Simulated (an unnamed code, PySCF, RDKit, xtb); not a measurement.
# GeH3I: a search for the lowest isomer

Only the formula GeH3I is given. Aim: find the structure of lowest free energy at 298.15 K, then its properties.

Plan: many cheap relaxations first (GFN2-xTB), then density-functional screening, relaxation at B3LYP-D4/def2-TZVP, vibrations and a final energy. The numbers are computed, not measured.

3 further runs of the same task are left out: 3 set aside as unsound or not needed.

## (1) Drawing up candidates

A program enumerates the bonding patterns with one Lewis structure each (two rings at most, one unusual centre or charged pair), with their diastereomers. O–O, O–halogen and N–halogen bonds and N–N–N chains are not drawn. That gives 1 candidate.

```tsv
label	SMILES	spin
c913	[GeH3][I]	singlet
```

Candidates are built by distance geometry, with a force field where one applies, in up to four conformers (letters a to d). 16 starts with atoms placed at random are added, to find patterns that the rules miss.

## (2) Cheap relaxation of all starts

All 17 starts are relaxed the same way. One of them, c913a (enumerated, embedded by distance geometry and UFF), in full:

Contents of start.xyz:

```xyz
5
c913a
Ge    -1.735062    -0.499638    -0.009956
I     -1.530046    -2.380102    -1.762733
H     -2.063544    -1.103084     1.342117
H     -0.410116     0.270774     0.054404
H     -2.868688     0.487952    -0.472283
```

Started as:

```bash
$ xtb start.xyz --gfn 2 --opt
```

Standard output (excerpt; [...] marks lines left out):

```text
* xtb version 6.7.1
[...]
          :  # basis functions                  23          :
[...]
          :  # electrons                        14          :
[...]
          :  Hamiltonian                  GFN2-xTB          :
[...]
          :  net charge                          0          :
          :  unpaired electrons                  0          :
[...]
   *** convergence criteria satisfied after 13 iterations ***
[...]
   *** GEOMETRY OPTIMIZATION CONVERGED AFTER 10 ITERATIONS ***
[...]
   *** convergence criteria satisfied after 3 iterations ***
[...]
         ::                     SUMMARY                     ::
         :::::::::::::::::::::::::::::::::::::::::::::::::::::
         :: total energy              -7.314127645653 Eh    ::
         :: gradient norm              0.000043297945 Eh/a0 ::
         :: HOMO-LUMO gap              6.286212960902 eV    ::
         ::.................................................::
         :: SCC energy                -7.341134965715 Eh    ::
         :: -> isotropic ES           -0.002629117720 Eh    ::
         :: -> anisotropic ES         -0.001338408109 Eh    ::
         :: -> anisotropic XC         -0.007687263984 Eh    ::
         :: -> dispersion             -0.002560192812 Eh    ::
         :: repulsion energy           0.027007320062 Eh    ::
         :: add. restraining           0.000000000000 Eh    ::
         :: total charge              -0.000000000000 e     ::
         :::::::::::::::::::::::::::::::::::::::::::::::::::::
[...]
         7        2.0000           -0.4282882             -11.6543 (HOMO)
         8                         -0.1972741              -5.3681 (LUMO)
[...]
     #   Z          covCN         q      C6AA      α(0)
     1  32          3.698     0.163   168.537    23.310
     2  53          0.882    -0.099   379.092    33.611
     3   1          0.939    -0.021     3.453     2.905
     4   1          0.939    -0.021     3.451     2.905
     5   1          0.939    -0.021     3.453     2.905
[...]
     #   Z sym  total        # sym  WBO       # sym  WBO       # sym  WBO
 ---------------------------------------------------------------------------
     1  32      3.686 --     2      1.155     5      0.844     3      0.844
                             4      0.844
     2  53      1.290 --     1      1.155
     3   1      1.000 --     1      0.844
     4   1      1.000 --     1      0.844
     5   1      1.000 --     1      0.844
 ---------------------------------------------------------------------------
[...]
molecular dipole:
                 x           y           z       tot (Debye)
 q only:       -0.033       0.300       0.275
   full:       -0.156       1.422       1.307       4.925
molecular quadrupole (traceless):
[...]
          | TOTAL ENERGY               -7.314127645653 Eh   |
          | GRADIENT NORM               0.000043297945 Eh/α |
          | HOMO-LUMO GAP               6.286212960902 eV   |
           -------------------------------------------------
[...]
```

## (3) What the search left

17 of the 17 relaxations converged; 11 ended on a minimum already found. 6 distinct structures remain:

```tsv
label	start	SMILES after	spin	energy (kcal/mol)	note
c913a	drawn and random	[GeH3][I]	singlet	0.0	
c544	random	[GeH][I].[H][H] ‡	singlet	8.7	fell apart
c306	random	[GeH2][IH] ‡	singlet	32.3	
c622	random	[GeH2][IH] ‡	singlet	32.3	
c411	random	[GeH2][IH] ‡	singlet	34.6	
c746	random	[GeH2][IH] ‡	singlet	34.6
```

‡ marks the bonded skeleton alone, with all bonds drawn single: no Lewis structure was assigned that passes a check against the bond lengths.

## (4) Second filter: single points

A choice of the minima (the low ones first, few conformers of a pattern, up to a cap) and the lowest that fell apart get a single point at r2SCAN-D4/def2-SVP on the tight-binding geometry, and one at HF/STO-3G for comparison. The lowest singlets are also tried as triplets at the same geometry (label ending in t). The first, c913a:

Contents of input.yaml:

```yaml
crystal:
  periodic: [false, false, false]
  atoms:
    - {symbol: Ge, position_ang: [-1.739353, -0.481523, -0.019701]}
    - {symbol: I, position_ang: [-1.539099, -2.298627, -1.689165]}
    - {symbol: H, position_ang: [-2.065355, -1.109441, 1.298472]}
    - {symbol: H, position_ang: [-0.427145, 0.235102, 0.032095]}
    - {symbol: H, position_ang: [-2.836504, 0.430390, -0.470152]}
basis:
  gaussian:
    orbitals: def2-SVP
hamiltonian:
  xc: r2scan
  dispersion: d4
scf:
  lower_state_search: "off"
```

Started as:

```bash
$ dft run input.yaml --threads 2 --pin off --max-ram 4350MiB --events-out events.jsonl --progress --plain --runs-dir runs
```

Standard output (excerpt; [...] marks lines left out):

```text
Warning: RAYON_NUM_THREADS=2 ignored (pool sized by the plan → 2); use --threads N
Functional definition: r2SCAN
  name "r2SCAN"
[...]
841 factors; their error is unknown
[...]
mean field -64664.50723922 eV, -2376.3768098639 hartree, gradient 1.8e-6 eV, S^2 0.000000; 0 other end points of the search recorded, 0 dependent functions left out
reference -64664.50724738 eV, -2376.3768101638 hartree; 30, 30 occupied and 43, 43 virtual orbitals, 841 factors
Total energy: -64664.52602967 eV, -2376.3775004004 hartree
Checks for a lower state left out: stability, starts, cluster_reference, orbital_swaps, neighbouring_geometries, increment
```

Wall time 1.9 s (2 threads of Arm Neoverse N1, shared host).

Relative energies in kcal/mol, each column from its lowest structure that stays in one piece:

```tsv
label	SMILES	spin	GFN2-xTB	HF/STO-3G	r2SCAN-D4/def2-SVP
c913a	[GeH3][I]	singlet	0.0	0.0	0.0
c544	[GeH][I].[H][H] ‡	singlet	8.7	83.3	32.8
c622	[GeH2][IH] ‡	singlet	32.3	117.6	54.7
c306	[GeH2][IH] ‡	singlet	32.3	118.5	54.7
c622t	[GeH2][IH] ‡	triplet	–	–	111.8
c913at	[GeH3][I]	triplet	–	–	117.6
```

‡ marks the bonded skeleton alone, with all bonds drawn single: no Lewis structure was assigned that passes a check against the bond lengths.

## (5) Relaxing the best candidates

3 candidates are relaxed at B3LYP-D4/def2-TZVP (chosen among the lowest in one piece). The first, c913a:

Contents of input.yaml:

```yaml
crystal:
  periodic: [false, false, false]
  atoms:
    - symbol: Ge
      position_ang: [-1.739353, -0.481523, -0.019701]
    - symbol: I
      position_ang: [-1.539099, -2.298627, -1.689165]
    - symbol: H
      position_ang: [-2.065355, -1.109441, 1.298472]
    - symbol: H
      position_ang: [-0.427145, 0.235102, 0.032095]
    - symbol: H
      position_ang: [-2.836504, 0.430390, -0.470152]
basis:
  gaussian: {orbitals: def2-TZVP}
magnetization: {spin_polarized: false}
hamiltonian: {xc: {name: B3LYP}, dispersion: d4}
scf: {lower_state_search: "off"}
relax: {f_tol: 0.003}
```

Started as:

```bash
$ dft run input.yaml --threads 2 --pin off --max-ram 4350MiB --events-out events.jsonl --progress --plain --runs-dir runs
```

Standard output (excerpt; [...] marks lines left out):

```text
Warning: RAYON_NUM_THREADS=2 ignored (pool sized by the plan → 2); use --threads N
[...]
Functional definition: B3LYP
  name "B3LYP"
[...]
932 factors; their error is unknown
[...]
mean field -64672.92717965 eV, -2376.6862369677 hartree, gradient 4.5e-6 eV, S^2 0.000000; 0 other end points of the search recorded, 0 dependent functions left out
[...]
reference -64672.92740519 eV, -2376.6862452560 hartree; 30, 30 occupied and 86, 86 virtual orbitals, 932 factors
relax step   1: F+E_penalty+E_count = -64673.07785723 eV  Δ(F+E_penalty+E_count) = +0.000e0 eV  max|allowed force component| = 6.271e-1 eV/Å  Δτ_max = 0.0000 Å  (15 SCF iters, accepted)
[...]
relax step   4: F+E_penalty+E_count = -64673.14028907 eV  Δ(F+E_penalty+E_count) = -7.661e-4 eV  max|allowed force component| = 5.416e-2 eV/Å  Δτ_max = 0.0155 Å  (21 SCF iters, accepted)
[...]
relax step   5: F+E_penalty+E_count = -64673.14051103 eV  Δ(F+E_penalty+E_count) = -2.220e-4 eV  max|allowed force component| = 6.035e-4 eV/Å  Δτ_max = 0.0051 Å  (21 SCF iters, accepted)
Total energy: -64673.14073954 eV, -2376.6940851489 hartree
Atom 0 at    -1.740172    -0.475549    -0.014163 Å, force    -0.000037     0.000282     0.000263 eV/Å
Atom 1 at    -1.534400    -2.340124    -1.727329 Å, force     0.000001    -0.000012    -0.000012 eV/Å
Atom 2 at    -2.073997    -1.122324     1.335458 Å, force     0.000144     0.000349    -0.000545 eV/Å
Atom 3 at    -0.393865     0.256663     0.036348 Å, force    -0.000603    -0.000264     0.000033 eV/Å
Atom 4 at    -2.865021     0.457235    -0.478765 Å, force     0.000495    -0.000355     0.000261 eV/Å
Dipole moment:    -0.027547     0.249613     0.229343 e Å
Checks for a lower state left out: stability, starts, cluster_reference, orbital_swaps, neighbouring_geometries, increment
```

Wall time 13 s (2 threads of Arm Neoverse N1, shared host).

Energy change by step (eV): 0.0000, -0.0477, -0.0617, -0.0624, -0.0627.

After the run. Bond lengths: Ge1–I2 2.540 Å, Ge1–H3 1.533 Å, Ge1–H4 1.533 Å, Ge1–H5 1.533 Å. Angles: I2–Ge1–H3 107.6°, I2–Ge1–H4 107.6°, I2–Ge1–H5 107.6°, H3–Ge1–H4 111.3°, H3–Ge1–H5 111.3°, H4–Ge1–H5 111.3°.

## (6) The relaxed candidates

```tsv
label	spin	r2SCAN-D4/def2-SVP (kcal/mol)	B3LYP-D4/def2-TZVP, relaxed (kcal/mol)	time	note
c913a	singlet	0.0	0.0	13 s	
c306	singlet	54.7	47.0	47 s	same minimum as c622
c622	singlet	54.7	47.0	42 s
```

c913a: Bond lengths: Ge1–I2 2.540 Å, Ge1–H3 1.533 Å, Ge1–H4 1.533 Å, Ge1–H5 1.533 Å. Angles: I2–Ge1–H3 107.6°, I2–Ge1–H4 107.6°, I2–Ge1–H5 107.6°, H3–Ge1–H4 111.3°, H3–Ge1–H5 111.3°, H4–Ge1–H5 111.3°.

c306: Bond lengths: Ge1–I2 2.946 Å, I2–H3 1.623 Å, Ge1–H4 1.597 Å, Ge1–H5 1.597 Å. Angles: Ge1–I2–H3 105.6°, I2–Ge1–H4 87.3°, I2–Ge1–H5 87.3°, H4–Ge1–H5 92.2°.

c622: Bond lengths: Ge1–I2 2.947 Å, I2–H3 1.623 Å, Ge1–H4 1.597 Å, Ge1–H5 1.597 Å. Angles: Ge1–I2–H3 105.6°, I2–Ge1–H4 87.3°, I2–Ge1–H5 87.3°, H4–Ge1–H5 92.2°.

## (7) Are they minima? Harmonic frequencies

The lowest few in one piece go on as finalists. Harmonic vibrations at B3LYP-D4/def2-TZVP test each finalist and give the zero-point energy and the thermal terms. The first, c913a:

Contents of input.yaml:

```yaml
crystal:
  periodic: [false, false, false]
  atoms:
    - {symbol: Ge, position_ang: [-1.740172, -0.475549, -0.014163]}
    - {symbol: I, position_ang: [-1.534400, -2.340124, -1.727329]}
    - {symbol: H, position_ang: [-2.073997, -1.122324, 1.335458]}
    - {symbol: H, position_ang: [-0.393865, 0.256663, 0.036348]}
    - {symbol: H, position_ang: [-2.865021, 0.457235, -0.478765]}
basis:
  gaussian: {orbitals: def2-TZVP}
scf: {lower_state_search: "off"}
hamiltonian: {xc: {name: B3LYP}, dispersion: d4}
phonons: {}
```

Started as:

```bash
$ dft run input.yaml --threads 2 --pin off --max-ram 4350MiB --events-out events.jsonl --progress --plain --runs-dir runs
```

Standard output (excerpt; [...] marks lines left out):

```text
Warning: RAYON_NUM_THREADS=2 ignored (pool sized by the plan → 2); use --threads N
[... 2 set-up lines as earlier in the session ...]
[...]
932 factors; their error is unknown
[...]
mean field -64672.99212176 eV, -2376.6886235462 hartree, gradient 8.0e-7 eV, S^2 0.000000; 0 other end points of the search recorded, 0 dependent functions left out
[...]
reference -64672.99235028 eV, -2376.6886319441 hartree; 30, 30 occupied and 86, 86 virtual orbitals, 932 factors
[...]
932 factors; their error is unknown
mean field -64672.99204075 eV, -2376.6886205692 hartree, gradient 7.2e-7 eV, S^2 0.000000; 0 other end points of the search recorded, 0 dependent functions left out
[...]
reference -64672.99226922 eV, -2376.6886289654 hartree; 30, 30 occupied and 86, 86 virtual orbitals, 932 factors
[...]
932 factors; their error is unknown
[...]
reference -64672.99233623 eV, -2376.6886314279 hartree; 30, 30 occupied and 86, 86 virtual orbitals, 932 factors
Total energy: -64673.14073954 eV, -2376.6940851490 hartree
Atom 0 at    -1.740172    -0.475549    -0.014163 Å, force    -0.000035     0.000272     0.000272 eV/Å
Atom 1 at    -1.534400    -2.340124    -1.727329 Å, force     0.000002    -0.000013    -0.000013 eV/Å
Atom 2 at    -2.073997    -1.122324     1.335458 Å, force     0.000143     0.000351    -0.000550 eV/Å
Atom 3 at    -0.393865     0.256663     0.036348 Å, force    -0.000600    -0.000261     0.000032 eV/Å
Atom 4 at    -2.865021     0.457235    -0.478765 Å, force     0.000490    -0.000350     0.000259 eV/Å
Dipole moment:    -0.027547     0.249613     0.229343 e Å
Vibrations: 241.94 538.62 538.69 814.08 870.52 870.56 2148.87 2164.78 2164.78 cm⁻¹, zero-point energy 0.641794 eV
Checks for a lower state left out: stability, starts, cluster_reference, orbital_swaps, neighbouring_geometries, increment
```

Wall time 49 s (2 threads of Arm Neoverse N1, shared host).

## (8) Zero-point energy and free-energy terms

At 298.15 K and 1 atm, ideal gas, rigid rotor and harmonic oscillator:

```tsv
label	SMILES	spin	point group	lowest mode (cm⁻¹)	zero-point (kcal/mol)	G − E (kcal/mol)
c913a	[GeH3][I]	singlet	C3v	242	14.8	-2.4
c622	[GeH2][IH] ‡	singlet	Cs	96	12.2	-6.8
```

‡ marks the bonded skeleton alone, with all bonds drawn single: no Lewis structure was assigned that passes a check against the bond lengths.

## (9) Energies at the top level

Single points at CCSD(T)/def2-TZVPP on the refined geometries decide the order.

c913a, CCSD(T)/def2-TZVPP:

Edit input.yaml of step 7 so:

```diff
@@ -9,5 +9,3 @@
 basis:
-  gaussian: {orbitals: def2-TZVP}
-scf: {lower_state_search: "off"}
-hamiltonian: {xc: {name: B3LYP}, dispersion: d4}
-phonons: {}
+  gaussian: {orbitals: def2-TZVPP}
+correlation: {method: ccsd_t, frozen_orbitals: {I: 4, Ge: 9, H: 0}}
```

Started as:

```bash
$ dft run input.yaml --threads 2 --pin off --max-ram 4350MiB --events-out events.jsonl --progress --plain --runs-dir runs
```

Standard output (excerpt; [...] marks lines left out):

```text
Warning: RAYON_NUM_THREADS=2 ignored (pool sized by the plan → 2); use --threads N
Functional definition: HF
  name "HF"
[...]
1021 factors; integrals over basis functions are off by at most 7.3e-4 eV
[...]
mean field -64594.63551420 eV, -2373.8090713302 hartree, gradient 2.3e-6 eV, S^2 0.000000; 0 other end points of the search recorded, 0 dependent functions left out
13 core orbitals not correlated: weight in the atoms' cores, before any rotation towards them, 1.000 or more for the frozen orbitals, at most 0.000 for the correlated occupied ones
reference -64594.63551420 eV, -2373.8090713302 hartree; 17, 17 occupied and 110, 110 virtual orbitals, 1021 factors
second order -20.66916277 eV of doubles, -0.00000000 eV of singles
cycle   1  -19.63045392 eV  change     1.0e0 eV  update   9.3e-2
[...]
cycle   8  -20.25209643 eV  change   -4.8e-6 eV  update   2.5e-5
perturbative correction -0.51958280 eV, -0.0190943158 hartree
Total energy: -64615.40719343 eV, -2374.5724164624 hartree
```

Run time: 20 s. Hardware: 2 threads of Arm Neoverse N1, shared host; peak memory 0.68 GiB.

## (10) c622 at CCSD(T)/def2-TZVPP

Contents of input.yaml:

```yaml
crystal:
  periodic: [false, false, false]
  atoms:
    - {symbol: Ge, position_ang: [-0.081362, -1.085356, 0.484735]}
    - {symbol: I, position_ang: [0.430692, 1.039798, -1.491555]}
    - {symbol: H, position_ang: [0.332903, 2.434261, -0.667321]}
    - {symbol: H, position_ang: [0.928877, -0.319941, 1.455788]}
    - {symbol: H, position_ang: [-1.321508, -0.214392, 0.987622]}
basis:
  gaussian:
    orbitals: def2-TZVPP
correlation:
  method: ccsd_t
  frozen_orbitals: {I: 4, Ge: 9, H: 0}
```

Started as:

```bash
$ dft run input.yaml --threads 2 --pin off --max-ram 4350MiB --events-out events.jsonl --progress --plain --runs-dir runs
```

Standard output (excerpt; [...] marks lines left out):

```text
Warning: RAYON_NUM_THREADS=2 ignored (pool sized by the plan → 2); use --threads N
[... 2 set-up lines as earlier in the session ...]
[...]
1020 factors; integrals over basis functions are off by at most 7.8e-4 eV
[...]
mean field -64592.21759694 eV, -2373.7202145099 hartree, gradient 5.8e-6 eV, S^2 0.000000; 0 other end points of the search recorded, 0 dependent functions left out
13 core orbitals not correlated: weight in the atoms' cores, before any rotation towards them, 1.000 or more for the frozen orbitals, at most 0.000 for the correlated occupied ones
reference -64592.21759694 eV, -2373.7202145099 hartree; 17, 17 occupied and 110, 110 virtual orbitals, 1020 factors
second order -20.68769631 eV of doubles, -0.00000000 eV of singles
cycle   1  -19.77063917 eV  change    9.2e-1 eV  update   9.7e-2
[...]
cycle  11  -20.41167379 eV  change   -1.9e-5 eV  update   9.4e-6
perturbative correction -0.53439364 eV, -0.0196386040 hartree
Total energy: -64613.16366437 eV, -2374.4899682901 hartree
```

Wall time 55 s (2 threads of Arm Neoverse N1, shared host); peak memory 0.92 GiB.

## (11) Free energies and the winner

Energies in kcal/mol from c913a; G adds the thermal terms to the CCSD(T)/def2-TZVPP energy. The columns left of the relaxed level are at the tight-binding geometries.

```tsv
label	SMILES	spin	GFN2-xTB	HF/STO-3G	r2SCAN-D4/def2-SVP	B3LYP-D4/def2-TZVP	HF/def2-TZVPP	MP2/def2-TZVPP	CCSD(T)/def2-TZVPP	G	share at equilibrium	T1
c913a	[GeH3][I]	singlet	0.0	0.0	0.0	0.0	0.0	0.0	0.0	0.0	100.0 %	0.009
c622	[GeH2][IH] ‡	singlet	32.3	117.6	54.7	47.0	55.8	55.3	51.7	47.4	< 0.1 %	0.010
```

‡ marks the bonded skeleton alone, with all bonds drawn single: no Lewis structure was assigned that passes a check against the bond lengths.

Lowest found: c913a, `[GeH3][I]`, a singlet of point group C3v. Bond lengths: Ge1–I2 2.540 Å, Ge1–H3 1.533 Å, Ge1–H4 1.533 Å, Ge1–H5 1.533 Å. Angles: I2–Ge1–H3 107.6°, I2–Ge1–H4 107.6°, I2–Ge1–H5 107.6°, H3–Ge1–H4 111.3°, H3–Ge1–H5 111.3°, H4–Ge1–H5 111.3°.

```xyz
5

Ge   -1.7402   -0.4755   -0.0142
I    -1.5344   -2.3401   -1.7273
H    -2.0740   -1.1223    1.3355
H    -0.3939    0.2567    0.0363
H    -2.8650    0.4572   -0.4788
```

## (12) Density, orbitals and dipole (PBE0/def2-TZVPD)

Contents of input.yaml:

```yaml
crystal:
  periodic: [false, false, false]
  atoms:
    - {symbol: Ge, position_ang: [-1.740172, -0.475549, -0.014163]}
    - {symbol: I, position_ang: [-1.534400, -2.340124, -1.727329]}
    - {symbol: H, position_ang: [-2.073997, -1.122324, 1.335458]}
    - {symbol: H, position_ang: [-0.393865, 0.256663, 0.036348]}
    - {symbol: H, position_ang: [-2.865021, 0.457235, -0.478765]}
basis:
  gaussian: {orbitals: def2-TZVPD}
hamiltonian: {xc: pbe0}
output: {forces: true, orbitals: {seedname: orbitals}}
```

Started as:

```bash
$ dft run input.yaml --threads 2 --pin off --max-ram 4350MiB --events-out events.jsonl --progress --plain --runs-dir runs
```

Standard output (excerpt; [...] marks lines left out):

```text
Warning: RAYON_NUM_THREADS=2 ignored (pool sized by the plan → 2); use --threads N
Functional definition: PBE0
  name "PBE0"
[...]
1038 factors; their error is unknown
[...]
mean field -64662.18650328 eV, -2376.2915243913 hartree, gradient 4.5e-5 eV, S^2 0.000000; 0 other end points of the search recorded, 0 dependent functions left out
[...]
reference -64662.18653551 eV, -2376.2915255757 hartree; 30, 30 occupied and 110, 110 virtual orbitals, 1038 factors
Total energy: -64662.18653551 eV, -2376.2915255757 hartree
Atom 0 at    -1.740172    -0.475549    -0.014163 Å, force     0.016431    -0.148897    -0.136800 eV/Å
Atom 1 at    -1.534400    -2.340124    -1.727329 Å, force    -0.021928     0.198667     0.182549 eV/Å
Atom 2 at    -2.073997    -1.122324     1.335458 Å, force     0.005465    -0.004517    -0.027977 eV/Å
Atom 3 at    -0.393865     0.256663     0.036348 Å, force    -0.015126    -0.021398    -0.012042 eV/Å
Atom 4 at    -2.865021     0.457235    -0.478765 Å, force     0.015158    -0.023856    -0.005730 eV/Å
Dipole moment:    -0.028774     0.260730     0.239557 e Å
```

It took 4.8 s on 2 threads of Arm Neoverse N1, shared host.

(Continued in part 2 of 2.)
